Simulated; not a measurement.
# ZrGe5: from a guess to a relaxed structure, part 2 of 3

The task: take a trial cell of ZrGe5 to zero force and stress.

DFT PBE, scalar-relativistic, plane waves, PAW.

## Step 3: Coarse relaxation

input.yaml reads:

```yaml
crystal:
  lattice:
    - [5.41293925, 0.0, 0.0]
    - [0.0, 5.41293925, 0.0]
    - [0.0, 0.0, 4.41558982]
  atoms:
    - { symbol: Zr, position: [0.5, 0.5, 0.49694802] }
    - { symbol: Ge, position: [0.33751314, 0.0, 0.67235765] }
    - { symbol: Ge, position: [0.66248686, 0.0, 0.67235765] }
    - { symbol: Ge, position: [0.0, 0.33751314, 0.67235765] }
    - { symbol: Ge, position: [0.0, 0.66248686, 0.67235765] }
    - { symbol: Ge, position: [0.5, 0.5, 0.96305141] }
basis:
  ecutwfc: 420
kpoints:
  mp_grid: { grid: [4, 4, 4] }
hamiltonian:
  xc: pbe
scf:
  occupations: { method: gaussian, width: 0.1 }
  lower_state_search: "off"
output:
  forces: true
  stress: true
  eigenvalues: true
relax:
  adjacent_minimum: "off"
  f_tol: 0.04
  max_steps: 70
  cell: { stress_tol: 0.4 }
```

On the command line:

```console
> dft run input.yaml --threads 1 --pin off --max-ram 2560MiB --backend cpu --events-out ev --progress --plain --runs-dir out
```

What it wrote:

```text
Warning: RAYON_NUM_THREADS=1 ignored (pool sized by the plan → 1); use --threads N
Engine: dft, aarch64-unknown-linux-gnu
Pseudopotentials: kind: paw
Pseudopotential: Zr, paw, valence charge 12, recommended cutoff 420 eV (normal), Zr.paw
Pseudopotential: Ge, paw, valence charge 14, recommended cutoff 420 eV (normal), Ge.paw
Functional definition: PBE
  parameter kappa = 0.804
  parameter beta = 0.06672455060314922
  exchange = pbe_x(kappa = kappa, mu = beta*pi^2/3)
  correlation = pbe_c(beta = beta)
Crystal: 6 atoms, lattice volume = 129.376 Å³
Basis set: ecut = 420 eV, 2531 PW (Γ), exchange–correlation on 80×80×60 points (8 copies of the dense FFT grid, shifted against one another)
Bands: 50, of which v1, the nominal top of the filled ones, is band 41 counted from 1 (40 counted from 0)
Symmetry: 8 space group operations
Space group: P4mm (ITA 99), of the structure as read, at distance tolerance 5.1e-5 Å
k-points: 18 of 64 (time reversal used)
Non-local potential: Zr, projectors of the file, l = 0: 3, l = 1: 2, l = 2: 2, l = 3: 2
Non-local potential: Ge, projectors of the file, l = 0: 2, l = 1: 2, l = 2: 3, l = 3: 1
PAW form: soft (Blöchl's): semilocal exchange-correlation on the pseudo side does not see the compensation charge
PAW one-centre angular grid: Zr, 590 points (default); XC on 64 Gauss nodes
PAW one-centre angular grid: Ge, 590 points (default); XC on 64 Gauss nodes
Initial density: superposition of atomic densities (neutral atoms: chi_scale 0, normalization atom), corrected by the library's trained network
Initial wavefunctions: pseudopotential atomic-orbital guess
Functional: x = pbe(κ = 0.804, μ = 0.2195149727645171), c = pbe(β = 0.06672455060314922)
SCF iter   1: F=—  HF=-25643.004370 eV  |F-HF|=—  |Δ(HF+E_count)|=         —  Δρ=7.07e-3  dr2=1.03e-1  ethr=1.77e-3  ⟨swp⟩=6.2  Hψ=3179  notcnv=0  defer=2
preconditioner: auto → LDOS  [metal: Δε(μ)=0.004 eV  Ē_g=22.127 eV  σ=0.100 eV  W_gap=0.02  n_scr=30 (ndim 8)  ℏωp=29.2 eV  f_vac=0.108  D(μ)=5.64/eV (n_scr^D=46)  β→1.0]
SCF iter   2: F=—  HF=-25642.984636 eV  |F-HF|=—  |Δ(HF+E_count)|=   1.97e-2  Δρ=3.49e-3  dr2=1.68e-2  ethr=1.25e-4  ⟨swp⟩=2.0  Hψ=1883  notcnv=0  defer=43
SCF iter   3: F=—  HF=-25642.983822 eV  |F-HF|=—  |Δ(HF+E_count)|=   8.13e-4  Δρ=1.69e-3  dr2=5.75e-3  ethr=2.05e-5  ⟨swp⟩=2.0  Hψ=1595  notcnv=0  defer=43
SCF iter   4: F=—  HF=-25642.982751 eV  |F-HF|=—  |Δ(HF+E_count)|=   1.07e-3  Δρ=9.14e-4  dr2=1.70e-3  ethr=7.01e-6  ⟨swp⟩=2.0  Hψ=1554  notcnv=0  defer=43
SCF iter   5: F=—  HF=-25642.982470 eV  |F-HF|=—  |Δ(HF+E_count)|=   2.81e-4  Δρ=4.24e-4  dr2=4.27e-4  ethr=2.08e-6  ⟨swp⟩=2.0  Hψ=1575  notcnv=0  defer=43
SCF iter   6: F=—  HF=-25642.982377 eV  |F-HF|=—  |Δ(HF+E_count)|=   9.38e-5  Δρ=1.49e-4  dr2=4.74e-5  ethr=5.20e-7  ⟨swp⟩=2.0  Hψ=1166  notcnv=0  defer=43
SCF iter   7: F=—  HF=-25642.982414 eV  |F-HF|=—  |Δ(HF+E_count)|=   3.70e-5  Δρ=4.14e-5  dr2=2.63e-6  ethr=5.79e-8  ⟨swp⟩=2.0  Hψ=1573  notcnv=0  defer=43
SCF iter   8: F=—  HF=-25642.982414 eV  |F-HF|=—  |Δ(HF+E_count)|=   3.92e-9  Δρ=1.15e-5  dr2=2.70e-7  ethr=3.21e-9  ⟨swp⟩=2.0  Hψ=1589  notcnv=0  defer=43
SCF iter   9: F=-25642.982414 eV  HF=-25642.982414 eV  |F-HF|=1.65e-8  |Δ(HF+E_count)|=   2.93e-8  Δρ=4.43e-6  dr2=2.69e-8  ethr=1.22e-10  ⟨swp⟩=10.1  Hψ=3839  notcnv=0
SCF 1 converged in 9 iterations: F = -25642.982414 eV  dr2 = 2.69e-8
relax step   1: F+E_penalty+E_count = -25642.98241358 eV  Δ(F+E_penalty+E_count) = +0.000e0 eV  max|allowed force component| = 2.035e1 eV/Å  Δτ_max = 0.0000 Å  P = +48.720 GPa  Ω = 129.376 Å³  (9 SCF iters, dr2 threshold 1.00e-7 eV, accepted)
Crystal: 6 atoms, lattice volume = 143.408 Å³
Basis set: ecut = 420 eV, 2779 PW (Γ), exchange–correlation on 80×80×60 points (8 copies of the dense FFT grid, shifted against one another)
Initial density: handed on by an earlier stage of this run
Initial wavefunctions: those handed on with the density
iter 1 solved again at ethr=2.03e-3 eV; its pass at ethr=3.10e-3 eV (dr2=1.67e0 eV) is discarded
SCF iter   1: F=—  HF=-25652.467090 eV  |F-HF|=—  |Δ(HF+E_count)|=         —  Δρ=2.08e-2  dr2=1.67e0  ethr=2.03e-3  ⟨swp⟩=1.1  Hψ=4160  notcnv=0
preconditioner: auto → LDOS  [metal: Δε(μ)=0.041 eV  Ē_g=21.548 eV  σ=0.100 eV  W_gap=0.22  n_scr=30 (ndim 8)  ℏωp=27.7 eV  f_vac=0.137  D(μ)=5.47/eV (n_scr^D=38)  β→1.0]
SCF iter   2: F=—  HF=-25652.188497 eV  |F-HF|=—  |Δ(HF+E_count)|=   2.79e-1  Δρ=1.31e-2  dr2=4.53e-1  ethr=2.03e-3  ⟨swp⟩=3.2  Hψ=1924  notcnv=0
SCF iter   3: F=—  HF=-25652.110764 eV  |F-HF|=—  |Δ(HF+E_count)|=   7.77e-2  Δρ=5.41e-3  dr2=1.19e-1  ethr=5.52e-4  ⟨swp⟩=2.9  Hψ=1958  notcnv=0  defer=36
SCF iter   4: F=—  HF=-25652.093988 eV  |F-HF|=—  |Δ(HF+E_count)|=   1.68e-2  Δρ=2.50e-3  dr2=2.59e-2  ethr=1.45e-4  ⟨swp⟩=2.0  Hψ=1616  notcnv=0  defer=36
SCF iter   5: F=—  HF=-25652.090778 eV  |F-HF|=—  |Δ(HF+E_count)|=   3.21e-3  Δρ=9.15e-4  dr2=2.16e-3  ethr=3.15e-5  ⟨swp⟩=2.0  Hψ=1174  notcnv=0  defer=36
SCF iter   6: F=—  HF=-25652.090410 eV  |F-HF|=—  |Δ(HF+E_count)|=   3.68e-4  Δρ=3.43e-4  dr2=1.91e-4  ethr=2.64e-6  ⟨swp⟩=2.0  Hψ=1568  notcnv=0  defer=36
SCF iter   7: F=—  HF=-25652.090497 eV  |F-HF|=—  |Δ(HF+E_count)|=   8.66e-5  Δρ=1.08e-4  dr2=2.59e-5  ethr=2.33e-7  ⟨swp⟩=2.0  Hψ=1212  notcnv=0  defer=36
SCF iter   8: F=—  HF=-25652.090495 eV  |F-HF|=—  |Δ(HF+E_count)|=   2.10e-6  Δρ=3.27e-5  dr2=1.95e-6  ethr=3.16e-8  ⟨swp⟩=2.0  Hψ=1586  notcnv=0  defer=36
SCF iter   9: F=-25652.090495 eV  HF=-25652.090495 eV  |F-HF|=8.14e-8  |Δ(HF+E_count)|=   6.81e-7  Δρ=9.79e-6  dr2=2.61e-7  ethr=7.32e-10  ⟨swp⟩=9.6  Hψ=3582  notcnv=0
SCF 2 converged in 9 iterations: F = -25652.090495 eV  dr2 = 2.61e-7
relax step   2: F+E_penalty+E_count = -25652.09049515 eV  Δ(F+E_penalty+E_count) = -9.108e0 eV  max|allowed force component| = 3.349e0 eV/Å  Δτ_max = 0.1433 Å  P = +17.289 GPa  Ω = 143.408 Å³  energy of the carried Pulay correction = -3.090e-3 eV  (9 SCF iters, dr2 threshold 6.00e-7 eV, accepted)
Crystal: 6 atoms, lattice volume = 154.810 Å³
Basis set: ecut = 420 eV, 3037 PW (Γ), exchange–correlation on 80×80×60 points (8 copies of the dense FFT grid, shifted against one another)
iter 1 solved again at ethr=7.04e-4 eV; its pass at ethr=3.10e-3 eV (dr2=5.77e-1 eV) is discarded
SCF iter   1: F=—  HF=-25653.540971 eV  |F-HF|=—  |Δ(HF+E_count)|=         —  Δρ=9.93e-3  dr2=5.79e-1  ethr=7.04e-4  ⟨swp⟩=1.1  Hψ=3995  notcnv=0
preconditioner: auto → LDOS  [metal: Δε(μ)=0.034 eV  Ē_g=21.232 eV  σ=0.100 eV  W_gap=0.19  n_scr=30 (ndim 8)  ℏωp=26.7 eV  f_vac=0.147  D(μ)=4.36/eV (n_scr^D=30)  β→1.0]
SCF iter   2: F=—  HF=-25653.463727 eV  |F-HF|=—  |Δ(HF+E_count)|=   7.72e-2  Δρ=5.21e-3  dr2=7.54e-2  ethr=7.04e-4  ⟨swp⟩=2.9  Hψ=1319  notcnv=0
SCF iter   3: F=—  HF=-25653.448790 eV  |F-HF|=—  |Δ(HF+E_count)|=   1.49e-2  Δρ=1.23e-3  dr2=5.09e-3  ethr=9.19e-5  ⟨swp⟩=2.1  Hψ=1846  notcnv=0  defer=20
SCF iter   4: F=—  HF=-25653.447959 eV  |F-HF|=—  |Δ(HF+E_count)|=   8.32e-4  Δρ=4.27e-4  dr2=7.00e-4  ethr=6.21e-6  ⟨swp⟩=2.0  Hψ=1590  notcnv=0  defer=20
SCF iter   5: F=—  HF=-25653.447849 eV  |F-HF|=—  |Δ(HF+E_count)|=   1.10e-4  Δρ=1.38e-4  dr2=6.59e-5  ethr=8.54e-7  ⟨swp⟩=2.0  Hψ=1589  notcnv=0  defer=20
SCF iter   6: F=—  HF=-25653.448076 eV  |F-HF|=—  |Δ(HF+E_count)|=   2.28e-4  Δρ=5.11e-5  dr2=6.30e-6  ethr=8.04e-8  ⟨swp⟩=2.0  Hψ=1175  notcnv=0  defer=20
SCF iter   7: F=—  HF=-25653.448077 eV  |F-HF|=—  |Δ(HF+E_count)|=   7.96e-7  Δρ=2.38e-5  dr2=1.15e-6  ethr=7.68e-9  ⟨swp⟩=2.0  Hψ=1314  notcnv=0  defer=20
SCF iter   8: F=-25653.448077 eV  HF=-25653.448077 eV  |F-HF|=2.26e-8  |Δ(HF+E_count)|=   8.44e-9  Δρ=6.65e-6  dr2=8.04e-8  ethr=7.32e-10  ⟨swp⟩=8.4  Hψ=3394  notcnv=0
SCF 3 converged in 8 iterations: F = -25653.448077 eV  dr2 = 8.04e-8
relax step   3: F+E_penalty+E_count = -25653.44807693 eV  Δ(F+E_penalty+E_count) = -1.358e0 eV  max|allowed force component| = 1.765e0 eV/Å  Δτ_max = 0.0579 Å  P = +9.555 GPa  Ω = 154.810 Å³  energy of the carried Pulay correction = -5.378e-3 eV  (8 SCF iters, dr2 threshold 6.00e-7 eV, accepted)
[... from here on, the SCF cycles and remarks between the steps are left out ...]
relax step   4: F+E_penalty+E_count = -25654.39167333 eV  Δ(F+E_penalty+E_count) = -9.436e-1 eV  max|allowed force component| = 8.607e-1 eV/Å  Δτ_max = 0.1982 Å  P = +3.882 GPa  Ω = 168.876 Å³  energy of the carried Pulay correction = -7.962e-3 eV  (8 SCF iters, dr2 threshold 6.00e-7 eV, accepted)
relax step   5: F+E_penalty+E_count = -25654.70103939 eV  Δ(F+E_penalty+E_count) = -3.094e-1 eV  max|allowed force component| = 4.242e-1 eV/Å  Δτ_max = 0.1965 Å  P = +0.738 GPa  Ω = 177.653 Å³  energy of the carried Pulay correction = -9.457e-3 eV  (8 SCF iters, dr2 threshold 6.00e-7 eV, accepted)
relax step   6: F+E_penalty+E_count = -25654.75231656 eV  Δ(F+E_penalty+E_count) = -5.128e-2 eV  max|allowed force component| = 1.088e-1 eV/Å  Δτ_max = 0.1413 Å  P = -0.198 GPa  Ω = 180.450 Å³  energy of the carried Pulay correction = -9.916e-3 eV  (7 SCF iters, dr2 threshold 6.00e-7 eV, accepted)
relax step   7: F+E_penalty+E_count = -25654.75510372 eV  Δ(F+E_penalty+E_count) = -2.787e-3 eV  max|allowed force component| = 1.001e-2 eV/Å  Δτ_max = 0.0187 Å  P = +0.013 GPa  Ω = 179.794 Å³  energy of the carried Pulay correction = -9.809e-3 eV  (6 SCF iters, dr2 threshold 6.00e-7 eV, accepted)
relax step   8: F+E_penalty+E_count = -25654.88323244 eV  Δ(F+E_penalty+E_count) = -1.281e-1 eV  max|allowed force component| = 1.248e-2 eV/Å  Δτ_max = 0.0000 Å  P = +1.294 GPa  Ω = 179.794 Å³  stress off target by 2.22e0 GPa  SCF on the basis re-selected at this cell (its energy is not comparable with the rows above)  (9 SCF iters)
relax step   9: F+E_penalty+E_count = -25654.91317168 eV  Δ(F+E_penalty+E_count) = -2.994e-2 eV  max|allowed force component| = 5.486e-3 eV/Å  Δτ_max = 0.0007 Å  P = +0.321 GPa  Ω = 184.287 Å³  energy of the carried Pulay correction = -6.420e-4 eV  (7 SCF iters, dr2 threshold 6.00e-7 eV, accepted)
relax step  10: F+E_penalty+E_count = -25654.91624430 eV  Δ(F+E_penalty+E_count) = -3.073e-3 eV  max|allowed force component| = 6.794e-3 eV/Å  Δτ_max = 0.0005 Å  P = -0.007 GPa  Ω = 186.431 Å³  energy of the carried Pulay correction = -1.024e-3 eV  (7 SCF iters, dr2 threshold 6.00e-7 eV, accepted)
iter 1 solved again at ethr=1.45e-7 eV; its pass at ethr=3.10e-3 eV (dr2=1.19e-4 eV) is discarded
SCF iter   1: F=—  HF=-25654.860655 eV  |F-HF|=—  |Δ(HF+E_count)|=         —  Δρ=9.88e-4  dr2=1.51e-4  ethr=1.45e-7  ⟨swp⟩=3.0  Hψ=6178  notcnv=0
preconditioner: auto → LDOS  [metal: Δε(μ)=0.066 eV  Ē_g=19.993 eV  σ=0.100 eV  W_gap=0.33  n_scr=32 (ndim 8)  ℏωp=23.4 eV  f_vac=0.189  D(μ)=6.56/eV (n_scr^D=48)  β→1.0]
SCF iter   2: F=—  HF=-25654.916909 eV  |F-HF|=—  |Δ(HF+E_count)|=   5.63e-2  Δρ=1.28e-4  dr2=9.53e-5  ethr=1.45e-7  ⟨swp⟩=3.1  Hψ=1236  notcnv=0
SCF iter   3: F=—  HF=-25654.916727 eV  |F-HF|=—  |Δ(HF+E_count)|=   1.82e-4  Δρ=7.58e-5  dr2=1.71e-5  ethr=1.16e-7  ⟨swp⟩=1.9  Hψ=997  notcnv=0
SCF iter   4: F=—  HF=-25654.917114 eV  |F-HF|=—  |Δ(HF+E_count)|=   3.88e-4  Δρ=1.74e-5  dr2=1.11e-6  ethr=2.09e-8  ⟨swp⟩=2.2  Hψ=1035  notcnv=0
SCF iter   5: F=—  HF=-25654.917120 eV  |F-HF|=—  |Δ(HF+E_count)|=   5.55e-6  Δρ=6.92e-6  dr2=1.17e-7  ethr=1.35e-9  ⟨swp⟩=3.2  Hψ=1771  notcnv=0
SCF iter   6: F=—  HF=-25654.917120 eV  |F-HF|=—  |Δ(HF+E_count)|=   1.06e-7  Δρ=2.85e-6  dr2=2.99e-8  ethr=1.43e-10  ⟨swp⟩=2.0  Hψ=1566  notcnv=0
SCF iter   7: F=—  HF=-25654.917120 eV  |F-HF|=—  |Δ(HF+E_count)|=   2.39e-7  Δρ=1.14e-6  dr2=6.16e-9  ethr=3.64e-11  ⟨swp⟩=2.0  Hψ=1218  notcnv=0
SCF iter   8: F=-25654.917120 eV  HF=-25654.917120 eV  |F-HF|=1.14e-9  |Δ(HF+E_count)|=   1.50e-8  Δρ=2.93e-7  dr2=1.85e-10  ethr=4.68e-12  ⟨swp⟩=4.2  Hψ=2701  notcnv=0
SCF 11 converged in 8 iterations: F = -25654.917120 eV  dr2 = 1.85e-10
relax step  11: F+E_penalty+E_count = -25654.91711998 eV  Δ(F+E_penalty+E_count) = -8.757e-4 eV  max|allowed force component| = 6.832e-3 eV/Å  Δτ_max = 0.0000 Å  P = -0.015 GPa  Ω = 186.431 Å³  stress off target by 3.20e-1 GPa  SCF on the basis re-selected at this cell (its energy is not comparable with the rows above)  (8 SCF iters)
basis re-selected at this cell: Δ(F+E_penalty+E_count) = -8.757e-4 eV, ΔP = -0.008 GPa vs the last step (what re-selecting the basis moved, of the pressure what is left beyond the Pulay correction that the steps carried, after the strain that the cell walked since its last selection, with what the two solves' SCF thresholds leave and, on support functions, any second-order correction that the steps lacked; it is no measure of the basis error at this ecutwfc). This SCF's stress stands 3.20e-1 GPa from its target on what of the cell is left free (relax.cell.stress_tol is 4.00e-1 GPa) and its largest allowed force component is 6.83e-3 eV/Å (relax.f_tol is 4.00e-2 eV/Å): within both
SCF converged after 8 iterations
Free energy (F): -25654.917120 eV
Harris-Foulkes:  -25654.917120 eV  (|F-HF|=1.14e-9)
Internal energy: -25654.884174 eV  (E = F + TS)
E sigma→0 (E₀):  -25654.900647 eV
Entropy (-TS):   -0.032946 eV (-5.491 meV/atom)
Fermi energy:    5.799646 eV
--- Per-component energies (eV) ---
  E_band       = -1130.884660
  E_kinetic    = 880.293610
  E_local      = -15587.852467  (includes V_loc(G=0)·N_el)
  E_nonlocal   = 2161.370419
  E_hartree    = 6771.768249
  E_xc         = -534.912060
  E_vxc        = -507.096400  (∫ρ·V_xc dr)
  E_paw        = -13040.288466  (= ΣΔE_a)
  E_vpaw       = -1621.137749  (= ΣTr[D̂ρ^β])
  E_aug_tail   = 0.001576  (compensation charges beyond the density's cutoff)
  E_ewald      = -6305.265036
  E_smearing   = -0.032946  (= −TS)
  E_closure    = -0.000000  (closes the sum)
  Σ components = -25654.917120   (vs F -25654.917120, Δ=0.00e0)
--- Forces (eV/Å), atoms counted from 1 ---
  atom   1  Zr    -0.00000000     0.00000000    -0.00247961
  atom   2  Ge     0.00683243    -0.00000000     0.00002495
  atom   3  Ge    -0.00683243     0.00000000     0.00002495
  atom   4  Ge     0.00000000     0.00683243     0.00002495
  atom   5  Ge    -0.00000000    -0.00683243     0.00002495
  atom   6  Ge     0.00000000    -0.00000000     0.00237521
  max |Σ_I F_I| component: 4.58e-6 eV/Å
--- Stress (GPa, compression-positive) ---
        0.137257       0.000000      -0.000000
        0.000000       0.137257       0.000000
       -0.000000       0.000000      -0.319957
  P = ⅓ Tr σ = -0.0151 GPa (-0.151 kbar)
--- Band table (eV; the first three rows and the last of 18) ---
  k-point 0: bands = ["-43.6119", "-21.6841", "-21.6841", "-21.5568", "-19.1446", "-19.0190", "-19.0190", "-19.0151", "-19.0018", "-18.9964", "-18.9800", "-18.9343", "-18.9262", "-18.9233", "-18.9233", "-18.8475", "-18.8475", "-18.8443", "-18.8408", "-18.8400", "-18.8400", "-18.7667", "-18.7667", "-18.7070", "-18.7067", "-18.6802", "-18.5646", "-18.5646", "-18.5440", "-5.8422", "-2.5954", "-2.1460", "-1.3942", "-1.3942", "1.0362", "2.8961", "3.2048", "5.1393", "5.1393", "6.0148", "6.0148", "6.4741", "6.6965", "7.3054", "7.3054", "7.5123", "7.8264", "8.1724", "8.1724", "8.8680"]
  k-point 1: bands = ["-43.6117", "-21.6848", "-21.6848", "-21.5759", "-19.1446", "-19.0190", "-19.0190", "-19.0152", "-19.0018", "-18.9964", "-18.9800", "-18.9343", "-18.9262", "-18.9233", "-18.9233", "-18.8475", "-18.8475", "-18.8443", "-18.8408", "-18.8400", "-18.8400", "-18.7667", "-18.7667", "-18.7069", "-18.7067", "-18.6802", "-18.5633", "-18.5633", "-18.5209", "-5.8138", "-2.5799", "-1.9284", "-1.3729", "-1.3729", "1.0066", "2.9140", "3.0298", "4.7476", "4.7476", "4.8224", "5.8715", "5.8715", "6.3355", "7.5181", "7.8691", "7.8691", "7.9851", "8.3634", "8.3634", "9.0563"]
  k-point 2: bands = ["-43.6116", "-21.6854", "-21.6854", "-21.5946", "-19.1446", "-19.0190", "-19.0190", "-19.0152", "-19.0018", "-18.9963", "-18.9800", "-18.9343", "-18.9262", "-18.9233", "-18.9233", "-18.8475", "-18.8475", "-18.8443", "-18.8408", "-18.8400", "-18.8400", "-18.7667", "-18.7667", "-18.7069", "-18.7067", "-18.6802", "-18.5620", "-18.5620", "-18.4981", "-5.7855", "-2.5643", "-1.6689", "-1.3511", "-1.3511", "0.9511", "2.9320", "3.2342", "3.3835", "4.4338", "4.4338", "5.8660", "5.8660", "6.0429", "7.5238", "7.6703", "7.6703", "8.0154", "9.0609", "9.2969", "9.2969"]
  k-point 17: bands = ["-43.6116", "-21.6865", "-21.6865", "-21.5947", "-19.1072", "-19.0735", "-19.0735", "-18.9807", "-18.9807", "-18.9705", "-18.9478", "-18.9442", "-18.9442", "-18.9092", "-18.8765", "-18.8765", "-18.8667", "-18.8577", "-18.8444", "-18.8176", "-18.7959", "-18.7959", "-18.7944", "-18.7070", "-18.7067", "-18.7011", "-18.5620", "-18.5620", "-18.4981", "-4.4206", "-3.9039", "-3.9039", "-1.5682", "0.9331", "3.2984", "3.2984", "3.5612", "3.5911", "3.9269", "3.9269", "4.3784", "5.0148", "5.7040", "6.9350", "6.9350", "9.1072", "9.1072", "9.5986", "9.5986", "9.7536"]
--- Relaxed structure (9 steps of the walk, 9 accepted, 2 SCFs on fresh bases) ---
  F+E_penalty+E_count = -25654.91711998 eV   max|allowed force component| = 6.832e-3 eV/Å   (the final SCF, on the basis selected at the relaxed cell)
  cell:  # Å, volume = 186.4306 Å³
    - [5.905027218025273, -7.987183625728516e-33, 2.6270321705289747e-16]
    - [-6.338216683642629e-33, 5.905027218025272, -2.6435001290314376e-32]
    - [2.1429940321240898e-16, -2.156427722502133e-32, 5.34654576465495]
  atoms:
    - { symbol: Zr, position: [0.5, 0.5, 0.6082125789937023] }
    - { symbol: Ge, position: [0.2970739969112379, 1.4439596178677849e-33, 0.6082698326323767] }
    - { symbol: Ge, position: [0.702926003088762, 1.3772469045166035e-33, 0.6082698326323767] }
    - { symbol: Ge, position: [-9.112645404019735e-18, 0.2970739969112379, 0.6082698326323767] }
    - { symbol: Ge, position: [-9.112645404019735e-18, 0.702926003088762, 0.6082698326323767] }
    - { symbol: Ge, position: [0.5000000000000001, 0.5, 1.1081381204767928] }
```

Run time: 2.7 min. Hardware: 1 thread of Arm Neoverse V1, shared host; peak memory 0.44 GiB.

Step by step:

```csv
step,energy from step 1 (eV/cell),largest force component (eV/Å),pressure (GPa),volume (Å³)
1,0.0000,20.3459,48.72,129.38
2,-9.1081,3.3487,17.29,143.41
3,-10.4657,1.7651,9.55,154.81
4,-11.4093,0.8607,3.88,168.88
5,-11.7186,0.4242,0.74,177.65
6,-11.7699,0.1088,-0.20,180.45
7,-11.7727,0.0100,0.01,179.79
8,-11.9008,0.0125,1.29,179.79
9,-11.9308,0.0055,0.32,184.29
10,-11.9338,0.0068,-0.01,186.43
11,-11.9347,0.0068,-0.02,186.43
```

Step 1 is the start. Steps 8, 11 each repeat the geometry before them on a plane-wave basis chosen anew, so the energy can jump there without any move.

|  | before | after | change |
| --- | --- | --- | --- |
| a (Å) | 5.413 | 5.905 | +9.1 % |
| b (Å) | 5.413 | 5.905 | +9.1 % |
| c (Å) | 4.416 | 5.347 | +21.1 % |
| volume (Å³/atom) | 21.56 | 31.07 | +44.1 % |
| shortest distance (Å) | 1.759 | 2.397 | +36.2 % |
| space group (0.01 Å) | P4mm | P4/mmm | changed |

## Step 4: Spin check on a coarse mesh

input.yaml reads:

```yaml
crystal:
  lattice:
    - [5.905027218, 0.0, 0.0]
    - [0.0, 5.905027218, 0.0]
    - [0.0, 0.0, 5.3465457647]
  atoms:
    - { symbol: Zr, position: [0.5, 0.5, 0.5], spin: 1.0 }
    - { symbol: Ge, position: [0.2970739969, 0.0, 0.5] }
    - { symbol: Ge, position: [0.7029260031, 0.0, 0.5] }
    - { symbol: Ge, position: [0.0, 0.2970739969, 0.5] }
    - { symbol: Ge, position: [0.0, 0.7029260031, 0.5] }
    - { symbol: Ge, position: [0.5, 0.5, 0.0] }
basis:
  ecutwfc: 420
kpoints:
  mp_grid: { grid: [4, 4, 4] }
hamiltonian:
  xc: pbe
scf:
  occupations: { method: gaussian, width: 0.1 }
  lower_state_search: "off"
output:
  forces: true
  stress: true
  eigenvalues: true
  populations: true
magnetization:
  spin_polarized: true
```

On the command line:

```console
> dft run input.yaml --threads 1 --pin off --max-ram 2560MiB --backend cpu --events-out ev --progress --plain --runs-dir out
```

What it wrote, shortened:

```text
[...]
SCF converged after 23 iterations
Magnetization: -0.0000 μB (41.0000 up, 41.0000 down)
Absolute magnetization: 0.0000 μB (∫|ρ↑−ρ↓|, with the PAW one-centre terms)
Spin contamination: 0.0000 ħ² per cell (⟨S²⟩ above its minimum at these occupations)
[...]
        0.000000       0.000000      -0.319964
  P = ⅓ Tr σ = -0.0152 GPa (-0.152 kbar)
--- Band table (eV; the first three rows and the last of 36) ---
[...]
--- Löwdin populations: 6 sites ---
  site symbol       q [e]    m [muB]
     0     Zr     11.4967    -0.0000
     1     Ge     14.0316     0.0000
     2     Ge     14.0316     0.0000
     3     Ge     14.0316     0.0000
     4     Ge     14.0316     0.0000
     5     Ge     14.1490    -0.0000
  spilling = 0.002779 (of n_electrons = 82.000000)
```

Wall time 56 s (1 thread of Arm Neoverse V1, shared host); peak memory 0.57 GiB.

Per atom:

```tsv
atom	Löwdin electrons
Zr1	11.50
Ge2	14.03
Ge3	14.03
Ge4	14.03
Ge5	14.03
Ge6	14.15
```

The Löwdin counts miss 0.23 of the 82 electrons, which the atomic orbitals do not span, so they are no charges.

The same cell is solved with trial moments on Zr. The largest site moment that stays is 0.00 μB and the cell's total 0.00 μB. The workflow keeps spin only above 0.25 μB on a site, so the next run goes without spin.

(Continued in part 3 of 3.)
